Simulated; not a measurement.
**Cd: one candidate structure**

Aim: relax Cd from this start, C type (R-3m, No. 166), and see where it ends.

Method: DFT PBE, scalar-relativistic, plane waves, PAW.

## (1) The starting structure

Symmetry: R-3m, No. 166, trigonal system. Conventional cell: a = 2.947 Å, b = 2.947 Å, c = 40.065 Å, α = 90.00°, β = 90.00°, γ = 120.00°. Cd (site symmetry 3m) has 3 Cd at 1.70 Å as nearest neighbours.

Coordinates:

```cif
data_structure
_symmetry_space_group_name_H-M 'R-3m:H'
_symmetry_Int_Tables_number 166
_cell_length_a 2.9465
_cell_length_b 2.9465
_cell_length_c 40.0653
_cell_angle_alpha 90.000
_cell_angle_beta 90.000
_cell_angle_gamma 120.000
_cell_volume 301.24
loop_
_atom_site_label
_atom_site_type_symbol
_atom_site_symmetry_multiplicity
_atom_site_Wyckoff_symbol
_atom_site_fract_x
_atom_site_fract_y
_atom_site_fract_z
_atom_site_occupancy
Cd1 Cd 6 c 0.00000 0.00000 0.05000 1
Cd2 Cd 6 c 0.00000 0.00000 0.28300 1
```

## (2) Quick check of gap, pressure and forces

Input file input.yaml:

```yaml
crystal:
  lattice:
    - [1.473251611, 0.8505822141, 13.355091603]
    - [-1.473251611, 0.8505822141, 13.355091603]
    - [0.0, -1.7011644284, 13.355091603]
  atoms:
    - { symbol: Cd, position: [0.05, 0.05, 0.05] }
    - { symbol: Cd, position: [0.95, 0.95, 0.95] }
    - { symbol: Cd, position: [0.283, 0.283, 0.283] }
    - { symbol: Cd, position: [0.717, 0.717, 0.717] }
basis:
  ecutwfc: 420
kpoints:
  mp_grid: { grid: [9, 9, 9] }
hamiltonian:
  xc: pbe
scf:
  occupations: { method: gaussian, width: 0.1 }
  lower_state_search: "off"
output:
  forces: true
  stress: true
  eigenvalues: true
```

Standard output, cut to the lines that bear on the results:

```text
Warning: RAYON_NUM_THREADS=4 ignored (pool sized by the plan → 4); use --threads N
[...]
Pseudopotentials: kind: paw
Pseudopotential: Cd, paw, valence charge 20, recommended cutoff 420 eV (normal), Cd.paw
Functional definition: PBE
[...]
Crystal: 4 atoms, lattice volume = 100.413 Å³
Basis set: ecut = 420 eV, 1947 PW (Γ), FFT grids on a1−a3, a2−a3, a3, exchange–correlation on 40×40×180 points (8 copies of the dense FFT grid, shifted against one another)
Bands: 48, of which v1, the nominal top of the filled ones, is band 40 counted from 1 (39 counted from 0)
Symmetry: 12 space group operations
Space group: R-3m (ITA 166), of the structure as read, at distance tolerance 4.6e-5 Å
k-points: 85 of 729
[...]
SCF iter   1: F=—  HF=-32928.216962 eV  |F-HF|=—  |Δ(HF+E_count)|=         —  Δρ=4.63e-2  dr2=4.67e0  ethr=1.77e-3  ⟨swp⟩=12.1  Hψ=24859  notcnv=0  defer=26
[...]
SCF iter   9: F=-32927.152786 eV  HF=-32927.152786 eV  |F-HF|=1.60e-10  |Δ(HF+E_count)|=   7.16e-8  Δρ=2.59e-6  dr2=8.68e-9  ethr=1.25e-10  ⟨swp⟩=14.2  Hψ=21202  notcnv=0
[...]
SCF converged after 9 iterations
Free energy (F): -32927.152786 eV
[...]
E sigma→0 (E₀):  -32927.148346 eV
Entropy (-TS):   -0.008880 eV (-2.220 meV/atom)
Fermi energy:    12.924146 eV
[...]
--- Forces (eV/Å), atoms counted from 1 ---
  atom   1  Cd     0.00000000     0.00000000    -1.39262974
  atom   2  Cd     0.00000000    -0.00000000     1.39262974
  atom   3  Cd     0.00000000     0.00000000    -1.56392985
  atom   4  Cd     0.00000000    -0.00000000     1.56392985
[...]
--- Stress (GPa, compression-positive) ---
      511.176325       0.000000       0.000000
        0.000000     511.176325       0.000000
        0.000000       0.000000       1.157853
  P = ⅓ Tr σ = 341.1702 GPa (3411.702 kbar)
--- Band table (eV; the first three rows and the last of 85) ---
[...]
```

Run time: 3.1 s. Hardware: 4 threads of an x86-64 CPU, shared host; peak memory 0.6 GiB.

Read-out: pressure 341.2 GPa, largest force 1.56 eV/Å, gap on this mesh none (metal). With stress or forces this large, a rough relaxation on a coarse mesh goes ahead of the careful one.

## (3) Rough relaxation on the coarse mesh

Changes to input.yaml since step 2:

```diff
@@ -13,3 +13,3 @@
 kpoints:
-  mp_grid: { grid: [9, 9, 9] }
+  mp_grid: { grid: [6, 6, 6] }
 hamiltonian:
@@ -23 +23,6 @@
   eigenvalues: true
+relax:
+  adjacent_minimum: "off"
+  f_tol: 0.04
+  max_steps: 70
+  cell: { stress_tol: 0.4 }
```

Standard output:

```text
Warning: RAYON_NUM_THREADS=4 ignored (pool sized by the plan → 4); use --threads N
basis.fft_grid_basis auto: the FFT boxes are laid along the combinations [[1, 0, -1], [0, 1, -1], [0, 0, 1]] of the cell's own vectors, 2.947, 2.947 and 13.463 Å long. The dense box has 20×20×90 points. Along the cell's own vectors, as sized, it would have 90×90×90, 20.25 times as many. Of the 12 symmetry operations that the crystal satisfies within crystal.symmetry.tolerance (time reversal apart; of a slab, those that keep its plane) the dense box along the cell's own vectors carries 12, and the one as laid loses 8 of those. basis.fft_grid_basis: typed keeps the cell's own vectors: state it where this run's energies or levels are differenced outside the engine with another run's, or held beside a run that keeps those vectors.
Engine: dft, x86_64-unknown-linux-gnu
[... 3 set-up lines as earlier in the session ...]
  parameter kappa = 0.804
  parameter beta = 0.06672455060314922
  exchange = pbe_x(kappa = kappa, mu = beta*pi^2/3)
  correlation = pbe_c(beta = beta)
Crystal: 4 atoms, lattice volume = 100.413 Å³
Basis set: ecut = 420 eV, 1947 PW (Γ), FFT grids on a1−a3, a2−a3, a3, exchange–correlation on 40×40×180 points (8 copies of the dense FFT grid, shifted against one another)
Bands: 48, of which v1, the nominal top of the filled ones, is band 40 counted from 1 (39 counted from 0)
[... 2 set-up lines as earlier in the session ...]
k-points: 32 of 216
Non-local potential: Cd, projectors of the file, l = 0: 3, l = 1: 2, l = 2: 2, l = 3: 1
PAW form: soft (Blöchl's): semilocal exchange-correlation on the pseudo side does not see the compensation charge
PAW one-centre angular grid: Cd, 590 points (default); XC on 64 Gauss nodes
Initial density: superposition of atomic densities (neutral atoms: chi_scale 0, normalization atom), corrected by the library's trained network
Initial wavefunctions: pseudopotential atomic-orbital guess
Functional: x = pbe(κ = 0.804, μ = 0.2195149727645171), c = pbe(β = 0.06672455060314922)
SCF iter   1: F=—  HF=-32928.371672 eV  |F-HF|=—  |Δ(HF+E_count)|=         —  Δρ=4.67e-2  dr2=4.85e0  ethr=1.77e-3  ⟨swp⟩=12.5  Hψ=9539  notcnv=0  defer=15
preconditioner: auto → LDOS  [insulator: Δε(μ)=0.836 eV  Ē_g=19.686 eV  σ=0.100 eV  W_gap=0.86  n_scr=34 (ndim 8)  ℏωp=25.7 eV  f_vac=0.422  D(μ)=2.66/eV (n_scr^D=8)  ε∞_Penn≈2.7  β→1.0]
SCF iter   2: F=—  HF=-32928.182836 eV  |F-HF|=—  |Δ(HF+E_count)|=   1.89e-1  Δρ=5.46e-2  dr2=3.23e0  ethr=1.77e-3  ⟨swp⟩=4.4  Hψ=4095  notcnv=0  defer=74
SCF iter   3: F=—  HF=-32927.275282 eV  |F-HF|=—  |Δ(HF+E_count)|=   9.08e-1  Δρ=6.12e-3  dr2=3.12e-1  ethr=1.77e-3  ⟨swp⟩=4.2  Hψ=3724  notcnv=0  defer=70
SCF iter   4: F=—  HF=-32927.239605 eV  |F-HF|=—  |Δ(HF+E_count)|=   3.57e-2  Δρ=7.22e-3  dr2=6.45e-2  ethr=3.90e-4  ⟨swp⟩=3.2  Hψ=2615  notcnv=0  defer=74
SCF iter   5: F=—  HF=-32927.216368 eV  |F-HF|=—  |Δ(HF+E_count)|=   2.32e-2  Δρ=1.37e-3  dr2=3.54e-3  ethr=8.06e-5  ⟨swp⟩=2.7  Hψ=2517  notcnv=0  defer=74
SCF iter   6: F=—  HF=-32927.219106 eV  |F-HF|=—  |Δ(HF+E_count)|=   2.74e-3  Δρ=3.48e-4  dr2=4.52e-4  ethr=4.43e-6  ⟨swp⟩=2.4  Hψ=2365  notcnv=0  defer=72
SCF iter   7: F=—  HF=-32927.219117 eV  |F-HF|=—  |Δ(HF+E_count)|=   1.08e-5  Δρ=1.28e-4  dr2=2.07e-5  ethr=5.65e-7  ⟨swp⟩=2.2  Hψ=2090  notcnv=0  defer=72
SCF iter   8: F=—  HF=-32927.219160 eV  |F-HF|=—  |Δ(HF+E_count)|=   4.34e-5  Δρ=7.35e-5  dr2=4.63e-6  ethr=2.58e-8  ⟨swp⟩=3.7  Hψ=3357  notcnv=0  defer=72
SCF iter   9: F=—  HF=-32927.219159 eV  |F-HF|=—  |Δ(HF+E_count)|=   1.16e-6  Δρ=1.47e-5  dr2=5.19e-7  ethr=5.79e-9  ⟨swp⟩=2.4  Hψ=2563  notcnv=0  defer=72
SCF iter  10: F=-32927.219159 eV  HF=-32927.219159 eV  |F-HF|=5.09e-9  |Δ(HF+E_count)|=   5.64e-9  Δρ=2.74e-6  dr2=1.18e-8  ethr=1.25e-10  ⟨swp⟩=15.8  Hψ=8052  notcnv=0
SCF 1 converged in 10 iterations: F = -32927.219159 eV  dr2 = 1.18e-8
relax step   1: F+E_penalty+E_count = -32927.21915922 eV  Δ(F+E_penalty+E_count) = +0.000e0 eV  max|allowed force component| = 1.632e0 eV/Å  Δτ_max = 0.0000 Å  P = +344.688 GPa  Ω = 100.413 Å³  (10 SCF iters, dr2 threshold 1.00e-7 eV, accepted)
[... from here on, the SCF cycles and remarks between the steps are left out ...]
relax step   2: F+E_penalty+E_count = -32953.77205078 eV  Δ(F+E_penalty+E_count) = -2.655e1 eV  max|allowed force component| = 1.812e0 eV/Å  Δτ_max = 0.0051 Å  P = +231.020 GPa  Ω = 110.468 Å³  energy of the carried Pulay correction = -2.096e-2 eV  (8 SCF iters, dr2 threshold 4.00e-7 eV, accepted)
relax step   3: F+E_penalty+E_count = -32972.54508626 eV  Δ(F+E_penalty+E_count) = -1.877e1 eV  max|allowed force component| = 2.637e0 eV/Å  Δτ_max = 0.0154 Å  P = +155.753 GPa  Ω = 121.051 Å³  energy of the carried Pulay correction = -4.099e-2 eV  (7 SCF iters, dr2 threshold 4.00e-7 eV, accepted)
relax step   4: F+E_penalty+E_count = -32986.16188402 eV  Δ(F+E_penalty+E_count) = -1.362e1 eV  max|allowed force component| = 4.129e0 eV/Å  Δτ_max = 0.0375 Å  P = +104.149 GPa  Ω = 132.135 Å³  energy of the carried Pulay correction = -6.003e-2 eV  (8 SCF iters, dr2 threshold 4.00e-7 eV, accepted)
relax step   5: F+E_penalty+E_count = -32996.74785857 eV  Δ(F+E_penalty+E_count) = -1.059e1 eV  max|allowed force component| = 6.055e0 eV/Å  Δτ_max = 0.0840 Å  P = +64.297 GPa  Ω = 143.636 Å³  energy of the carried Pulay correction = -7.800e-2 eV  (7 SCF iters, dr2 threshold 4.00e-7 eV, accepted)
relax step   6: F+E_penalty+E_count = -33005.42053767 eV  Δ(F+E_penalty+E_count) = -8.673e0 eV  max|allowed force component| = 6.253e0 eV/Å  Δτ_max = 0.1451 Å  P = +28.906 GPa  Ω = 156.020 Å³  energy of the carried Pulay correction = -9.559e-2 eV  (8 SCF iters, dr2 threshold 4.00e-7 eV, accepted)
relax step   7: F+E_penalty+E_count = -33010.80926124 eV  Δ(F+E_penalty+E_count) = -5.389e0 eV  max|allowed force component| = 3.999e0 eV/Å  Δτ_max = 0.1967 Å  P = -1.490 GPa  Ω = 169.352 Å³  energy of the carried Pulay correction = -1.128e-1 eV  (10 SCF iters, dr2 threshold 4.00e-7 eV, accepted)
relax step   8: F+E_penalty+E_count = -33012.76051825 eV  Δ(F+E_penalty+E_count) = -1.951e0 eV  max|allowed force component| = 2.311e0 eV/Å  Δτ_max = 0.2000 Å  P = -8.353 GPa  Ω = 168.885 Å³  energy of the carried Pulay correction = -1.122e-1 eV  (9 SCF iters, dr2 threshold 4.00e-7 eV, accepted)
relax step   9: F+E_penalty+E_count = -33014.15829908 eV  Δ(F+E_penalty+E_count) = -1.398e0 eV  max|allowed force component| = 1.972e0 eV/Å  Δτ_max = 0.2000 Å  P = -5.373 GPa  Ω = 160.060 Å³  energy of the carried Pulay correction = -1.010e-1 eV  (9 SCF iters, dr2 threshold 4.00e-7 eV, accepted)
relax step  10: F+E_penalty+E_count = -33015.25833678 eV  Δ(F+E_penalty+E_count) = -1.100e0 eV  max|allowed force component| = 1.065e0 eV/Å  Δτ_max = 0.1970 Å  P = -3.666 GPa  Ω = 153.770 Å³  energy of the carried Pulay correction = -9.252e-2 eV  (8 SCF iters, dr2 threshold 4.00e-7 eV, accepted)
relax step  11: F+E_penalty+E_count = -33015.96125901 eV  Δ(F+E_penalty+E_count) = -7.029e-1 eV  max|allowed force component| = 7.622e-1 eV/Å  Δτ_max = 0.1958 Å  P = -1.588 GPa  Ω = 145.852 Å³  energy of the carried Pulay correction = -8.127e-2 eV  (7 SCF iters, dr2 threshold 4.00e-7 eV, accepted)
relax step  12: F+E_penalty+E_count = -33016.53053174 eV  Δ(F+E_penalty+E_count) = -5.693e-1 eV  max|allowed force component| = 5.276e-1 eV/Å  Δτ_max = 0.1965 Å  P = -0.817 GPa  Ω = 138.844 Å³  energy of the carried Pulay correction = -7.071e-2 eV  (7 SCF iters, dr2 threshold 4.00e-7 eV, accepted)
relax step  13: F+E_penalty+E_count = -33016.94172422 eV  Δ(F+E_penalty+E_count) = -4.112e-1 eV  max|allowed force component| = 2.773e-1 eV/Å  Δτ_max = 0.1952 Å  P = -0.937 GPa  Ω = 132.091 Å³  energy of the carried Pulay correction = -5.996e-2 eV  (8 SCF iters, dr2 threshold 4.00e-7 eV, accepted)
relax step  14: F+E_penalty+E_count = -33017.27326917 eV  Δ(F+E_penalty+E_count) = -3.315e-1 eV  max|allowed force component| = 3.167e-1 eV/Å  Δτ_max = 0.1747 Å  P = -0.949 GPa  Ω = 124.346 Å³  energy of the carried Pulay correction = -4.684e-2 eV  (8 SCF iters, dr2 threshold 4.00e-7 eV, accepted)
relax step  15: F+E_penalty+E_count = -33017.47682915 eV  Δ(F+E_penalty+E_count) = -2.036e-1 eV  max|allowed force component| = 1.787e-1 eV/Å  Δτ_max = 0.0935 Å  P = +0.627 GPa  Ω = 116.275 Å³  energy of the carried Pulay correction = -3.219e-2 eV  (9 SCF iters, dr2 threshold 4.00e-7 eV, accepted)
relax step  16: F+E_penalty+E_count = -33017.55672050 eV  Δ(F+E_penalty+E_count) = -7.989e-2 eV  max|allowed force component| = 2.686e-1 eV/Å  Δτ_max = 0.1948 Å  P = +2.187 GPa  Ω = 111.868 Å³  energy of the carried Pulay correction = -2.373e-2 eV  (7 SCF iters, dr2 threshold 4.00e-7 eV, accepted)
relax step  17: F+E_penalty+E_count = -33017.61280586 eV  Δ(F+E_penalty+E_count) = -5.609e-2 eV  max|allowed force component| = 1.678e-2 eV/Å  Δτ_max = 0.1429 Å  P = -0.434 GPa  Ω = 117.940 Å³  energy of the carried Pulay correction = -3.530e-2 eV  (7 SCF iters, dr2 threshold 4.00e-7 eV, accepted)
relax step  18: F+E_penalty+E_count = -33017.61890659 eV  Δ(F+E_penalty+E_count) = -6.101e-3 eV  max|allowed force component| = 1.110e-2 eV/Å  Δτ_max = 0.0195 Å  P = -0.158 GPa  Ω = 116.526 Å³  energy of the carried Pulay correction = -3.266e-2 eV  (5 SCF iters, dr2 threshold 4.00e-7 eV, accepted)
relax step  19: F+E_penalty+E_count = -33017.62559689 eV  Δ(F+E_penalty+E_count) = -6.690e-3 eV  max|allowed force component| = 1.195e-2 eV/Å  Δτ_max = 0.0565 Å  P = +0.064 GPa  Ω = 114.608 Å³  energy of the carried Pulay correction = -2.903e-2 eV  (8 SCF iters, accepted)
relax step  20: F+E_penalty+E_count = -33017.63547439 eV  Δ(F+E_penalty+E_count) = -9.877e-3 eV  max|allowed force component| = 1.725e-2 eV/Å  Δτ_max = 0.1126 Å  P = +0.119 GPa  Ω = 112.019 Å³  energy of the carried Pulay correction = -2.402e-2 eV  (9 SCF iters, accepted)
relax step  21: F+E_penalty+E_count = -33017.65330459 eV  Δ(F+E_penalty+E_count) = -1.783e-2 eV  max|allowed force component| = 3.873e-2 eV/Å  Δτ_max = 0.1421 Å  P = +0.097 GPa  Ω = 108.888 Å³  energy of the carried Pulay correction = -1.780e-2 eV  (9 SCF iters, accepted)
relax step  22: F+E_penalty+E_count = -33017.65565947 eV  Δ(F+E_penalty+E_count) = -2.355e-3 eV  max|allowed force component| = 3.880e-2 eV/Å  Δτ_max = 0.0000 Å  P = -0.185 GPa  Ω = 108.888 Å³  stress off target by 5.00e-1 GPa  SCF on the basis re-selected at this cell (its energy is not comparable with the rows above)  (6 SCF iters)
relax step  23: F+E_penalty+E_count = -33017.70273137 eV  Δ(F+E_penalty+E_count) = -4.707e-2 eV  max|allowed force component| = 8.605e-2 eV/Å  Δτ_max = 0.1950 Å  P = -0.217 GPa  Ω = 104.190 Å³  energy of the carried Pulay correction = +1.640e-3 eV  (7 SCF iters, dr2 threshold 4.00e-7 eV, accepted)
relax step  24: F+E_penalty+E_count = -33017.76118331 eV  Δ(F+E_penalty+E_count) = -5.845e-2 eV  max|allowed force component| = 6.555e-2 eV/Å  Δτ_max = 0.1967 Å  P = -0.252 GPa  Ω = 99.874 Å³  energy of the carried Pulay correction = +3.258e-3 eV  (8 SCF iters, dr2 threshold 4.00e-7 eV, accepted)
relax step  25: F+E_penalty+E_count = -33017.77959837 eV  Δ(F+E_penalty+E_count) = -1.842e-2 eV  max|allowed force component| = 6.894e-2 eV/Å  Δτ_max = 0.0935 Å  P = +0.128 GPa  Ω = 96.980 Å³  energy of the carried Pulay correction = +4.411e-3 eV  (7 SCF iters, dr2 threshold 4.00e-7 eV, accepted)
relax step  26: F+E_penalty+E_count = -33017.76902590 eV  Δ(F+E_penalty+E_count) = +1.057e-2 eV  max|allowed force component| = 2.686e-1 eV/Å  Δτ_max = 0.0815 Å  P = +0.175 GPa  Ω = 94.797 Å³  energy of the carried Pulay correction = +5.326e-3 eV  (6 SCF iters, dr2 threshold 2.97e-7 eV, rejected (line search))
relax step  27: F+E_penalty+E_count = -33017.79540485 eV  Δ(F+E_penalty+E_count) = -1.581e-2 eV  max|allowed force component| = 6.999e-2 eV/Å  Δτ_max = 0.0532 Å  P = -0.134 GPa  Ω = 96.756 Å³  energy of the carried Pulay correction = +4.508e-3 eV  (9 SCF iters, accepted)
relax step  28: F+E_penalty+E_count = -33017.78435110 eV  Δ(F+E_penalty+E_count) = +1.105e-2 eV  max|allowed force component| = 2.081e-1 eV/Å  Δτ_max = 0.0923 Å  P = +0.193 GPa  Ω = 94.871 Å³  energy of the carried Pulay correction = +5.294e-3 eV  (6 SCF iters, dr2 threshold 4.00e-7 eV, rejected (line search))
relax step  29: F+E_penalty+E_count = -33017.79949595 eV  Δ(F+E_penalty+E_count) = -4.091e-3 eV  max|allowed force component| = 1.788e-2 eV/Å  Δτ_max = 0.0246 Å  P = +0.093 GPa  Ω = 95.922 Å³  energy of the carried Pulay correction = +4.851e-3 eV  (7 SCF iters, accepted)
relax step  30: F+E_penalty+E_count = -33017.79601610 eV  Δ(F+E_penalty+E_count) = +3.480e-3 eV  max|allowed force component| = 1.801e-2 eV/Å  Δτ_max = 0.0000 Å  P = +0.070 GPa  Ω = 95.922 Å³  stress off target by 2.66e-1 GPa  SCF on the basis re-selected at this cell (its energy is not comparable with the rows above)  (5 SCF iters)
basis re-selected at this cell: Δ(F+E_penalty+E_count) = +3.480e-3 eV, ΔP = -0.023 GPa vs the last step (what re-selecting the basis moved, of the pressure what is left beyond the Pulay correction that the steps carried, after the strain that the cell walked since its last selection, with what the two solves' SCF thresholds leave and, on support functions, any second-order correction that the steps lacked; it is no measure of the basis error at this ecutwfc). The dense FFT grid was sized anew with the basis: this SCF ran on 20×20×90 points, the steps before it on 20×20×96, so part of this shift can come from that change (see relax.cell in the input reference). This SCF's stress stands 2.66e-1 GPa from its target on what of the cell is left free (relax.cell.stress_tol is 4.00e-1 GPa) and its largest allowed force component is 1.80e-2 eV/Å (relax.f_tol is 4.00e-2 eV/Å): within both
SCF converged after 5 iterations
Free energy (F): -33017.796016 eV
Harris-Foulkes:  -33017.796016 eV  (|F-HF|=1.21e-9)
Internal energy: -33017.789880 eV  (E = F + TS)
E sigma→0 (E₀):  -33017.792948 eV
Entropy (-TS):   -0.006137 eV (-1.534 meV/atom)
Fermi energy:    12.846823 eV
--- Per-component energies (eV) ---
  E_band       = -1717.177097
  E_kinetic    = 2018.255465
  E_local      = -12634.882595  (includes V_loc(G=0)·N_el)
  E_nonlocal   = 127.900037
  E_hartree    = 5906.281576
  E_xc         = -707.808250
  E_vxc        = -887.689123  (∫ρ·V_xc dr)
  E_paw        = -16328.177576  (= ΣΔE_a)
  E_vpaw       = -2153.323777  (= ΣTr[D̂ρ^β])
  E_aug_tail   = 0.000055  (compensation charges beyond the density's cutoff)
  E_ewald      = -11399.358591
  E_smearing   = -0.006137  (= −TS)
  E_closure    = -0.000000  (closes the sum)
  Σ components = -33017.796016   (vs F -33017.796016, Δ=0.00e0)
--- Forces (eV/Å), atoms counted from 1 ---
  atom   1  Cd     0.00000000     0.00000000    -0.01800512
  atom   2  Cd     0.00000000    -0.00000000     0.01800512
  atom   3  Cd     0.00000000    -0.00000000     0.00805781
  atom   4  Cd     0.00000000     0.00000000    -0.00805781
  max |Σ_I F_I| component: 3.47e-18 eV/Å
--- Stress (GPa, compression-positive) ---
        0.237374      -0.000000       0.000000
       -0.000000       0.237374       0.000000
        0.000000       0.000000      -0.265783
  P = ⅓ Tr σ = 0.0697 GPa (0.697 kbar)
--- Band table (eV; the first three rows and the last of 32) ---
  k-point 0: bands = ["-90.2731", "-90.2729", "-90.0532", "-90.0529", "-51.3221", "-51.3182", "-51.2979", "-51.2979", "-51.2976", "-51.2976", "-51.1121", "-51.1059", "-51.0740", "-51.0740", "-51.0736", "-51.0736", "3.0823", "3.1446", "3.2801", "3.3872", "3.6104", "3.6104", "3.6235", "3.6235", "3.8343", "3.8343", "3.8521", "3.8521", "4.2086", "4.2086", "4.2712", "4.2712", "4.4206", "4.4206", "4.5072", "4.5072", "4.6465", "5.7929", "5.9658", "8.8710", "10.0110", "14.9054", "15.0763", "20.4779", "24.5912", "26.8619", "26.9481", "27.5042"]
[... 3 lines left out ...]
--- Relaxed structure (28 steps of the walk, 26 accepted, 2 SCFs on fresh bases) ---
  F+E_penalty+E_count = -33017.79601610 eV   max|allowed force component| = 1.801e-2 eV/Å   (the final SCF, on the basis selected at the relaxed cell)
  cell:  # Å, volume = 95.9224 Å³
    - [1.4945561177694353, 0.8628823768822433, 12.396671824226457]
    - [-1.4945561177694353, 0.8628823768822433, 12.396671824226457]
    - [-8.10595220181743e-33, -1.725764753857308, 12.396671824219998]
  atoms:
    - { symbol: Cd, position: [0.04331536030593246, 0.04331536030593246, 0.04331536030593249] }
    - { symbol: Cd, position: [0.9566846396940676, 0.9566846396940676, 0.9566846396940675] }
    - { symbol: Cd, position: [0.20777184313422992, 0.20777184313422992, 0.20777184313423044] }
    - { symbol: Cd, position: [0.79222815686577, 0.79222815686577, 0.7922281568657694] }
```

Wall time 33 s (4 threads of an x86-64 CPU, shared host); peak memory 0.52 GiB.

Relaxation path:

| step | E - E(step 1) (eV/cell) | largest force component (eV/Å) | pressure (GPa) | volume (Å³) |
| --- | --- | --- | --- | --- |
| 1 | 0.0000 | 1.6317 | 344.69 | 100.41 |
| 2 | -26.5529 | 1.8122 | 231.02 | 110.47 |
| 3 | -45.3259 | 2.6369 | 155.75 | 121.05 |
| 4 | -58.9427 | 4.1292 | 104.15 | 132.13 |
| 5 | -69.5287 | 6.0548 | 64.30 | 143.64 |
| 6 | -78.2014 | 6.2528 | 28.91 | 156.02 |
| 7 | -83.5901 | 3.9994 | -1.49 | 169.35 |
| 8 | -85.5414 | 2.3107 | -8.35 | 168.89 |
| 9 | -86.9391 | 1.9717 | -5.37 | 160.06 |
| 10 | -88.0392 | 1.0652 | -3.67 | 153.77 |
| 11 | -88.7421 | 0.7622 | -1.59 | 145.85 |
| 12 | -89.3114 | 0.5276 | -0.82 | 138.84 |
| 13 | -89.7226 | 0.2773 | -0.94 | 132.09 |
| 14 | -90.0541 | 0.3167 | -0.95 | 124.35 |
| 15 | -90.2577 | 0.1787 | 0.63 | 116.28 |
| 16 | -90.3376 | 0.2686 | 2.19 | 111.87 |
| 17 | -90.3936 | 0.0168 | -0.43 | 117.94 |
| 18 | -90.3997 | 0.0111 | -0.16 | 116.53 |
| 19 | -90.4064 | 0.0119 | 0.06 | 114.61 |
| 20 | -90.4163 | 0.0172 | 0.12 | 112.02 |
| 21 | -90.4341 | 0.0387 | 0.10 | 108.89 |
| 22 | -90.4365 | 0.0388 | -0.19 | 108.89 |
| 23 | -90.4836 | 0.0861 | -0.22 | 104.19 |
| 24 | -90.5420 | 0.0655 | -0.25 | 99.87 |
| 25 | -90.5604 | 0.0689 | 0.13 | 96.98 |
| 26 | -90.5499 | 0.2686 | 0.18 | 94.80 |
| 27 | -90.5762 | 0.0700 | -0.13 | 96.76 |
| 28 | -90.5652 | 0.2081 | 0.19 | 94.87 |
| 29 | -90.5803 | 0.0179 | 0.09 | 95.92 |
| 30 | -90.5769 | 0.0180 | 0.07 | 95.92 |

Step 1 is the start. Steps 22, 30 each repeat the geometry before them on a plane-wave basis chosen anew, so the energy can jump there without any move. The walk judges its steps with a correction for the finite basis (Pulay term) that this column leaves out, so accepted steps can climb here and lower ones be refused.

Lengths and angles in the start's conventional setting:

|  | before | after | change |
| --- | --- | --- | --- |
| a (Å) | 2.947 | 2.989 | +1.4 % |
| b (Å) | 2.947 | 2.989 | +1.4 % |
| c (Å) | 40.065 | 37.190 | -7.2 % |
| volume (Å³/atom) | 25.10 | 23.98 | -4.5 % |
| shortest distance (Å) | 1.701 | 2.989 | +75.7 % |
| space group (0.01 Å) | R-3m | R-3m | same |

Forces and stress were held to the start's 12 operations: a distortion of lower symmetry was not tested.

(Part 1 of 2 ends here.)
